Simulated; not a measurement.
## CH5NSeSi2, SMILES N#C[SiH]([SiH3])[SeH]: vertical energies of changing the electron count, step by step

Program: the DFT code, driven from Python.

Run as a notebook:

**Cell 1**
```python
import dft as az
```

**Cell 2**
```python
def total_energy(molecule, charge=0, unpaired=0):
    calc = (
        molecule.calculation()
        .basis(gaussian="cc-pVDZ")
        .functional("r2scan0")
    )
    if charge:
        calc = calc.charge(charge)
    if unpaired:
        calc = calc.spin("collinear", total=unpaired)
    report = calc.run().report
    if report["published_state_doubts"]:
        print("  doubts:", report["published_state_doubts"])
    return report["free_energy_ev"]
```

**Cell 3**
```python
geometry_ang = [
    ("N", (-3.2128, -0.271, 0.2872)),
    ("C", (-2.151, 0.0825, 0.3044)),
    ("Si", (-0.4321, 0.5751, 0.3377)),
    ("Si", (0.9518, -1.1961, -0.0795)),
    ("Se", (-0.0129, 2.1666, -1.2436)),
    ("H", (-0.0713, 1.121, 1.6812)),
    ("H", (2.3196, -0.8067, -0.0413)),
    ("H", (0.5828, -1.7186, -1.4133)),
    ("H", (0.636, -2.2228, 0.9833)),
    ("H", (1.473, 2.2189, -0.8133)),
]
molecule = az.Crystal.molecule()
for symbol, xyz in geometry_ang:
    molecule = molecule.atom(symbol, xyz)
```

**Cell 4**
```python
# delta-SCF style differences, no relaxation
parent = total_energy(molecule, 0, 0)
cation = total_energy(molecule, 1, 1)
print(f"E(N)   = {parent:.5f} eV")
print(f"E(N-1) = {cation:.5f} eV  (1 unpaired)")
print(f"vertical ionisation energy {cation - parent:.3f} eV")
```
Output:
```text
E(N)   = -83708.31337 eV
E(N-1) = -83699.01078 eV  (1 unpaired)
vertical ionisation energy 9.303 eV
```

At this unrelaxed geometry removing an electron costs 9.30 eV.

Caveats:
- These settings explore the input space; basis and method may be short of convergence.
- The geometry is a force-field or estimated start, not a minimum of this method, and the basis set is short of its limit. All parts are taken at fixed geometry, without zero-point energy. At an unrelaxed start these energies can be a whole eV from those at the minimum, and a small affinity can change sign.
- Run time: 32 s on 1 thread of Intel(R) Xeon(R) Platinum 8259CL CPU @ 2.50GHz (Skylake/Cascade Lake), on a shared host, peak memory 0.56 GiB.
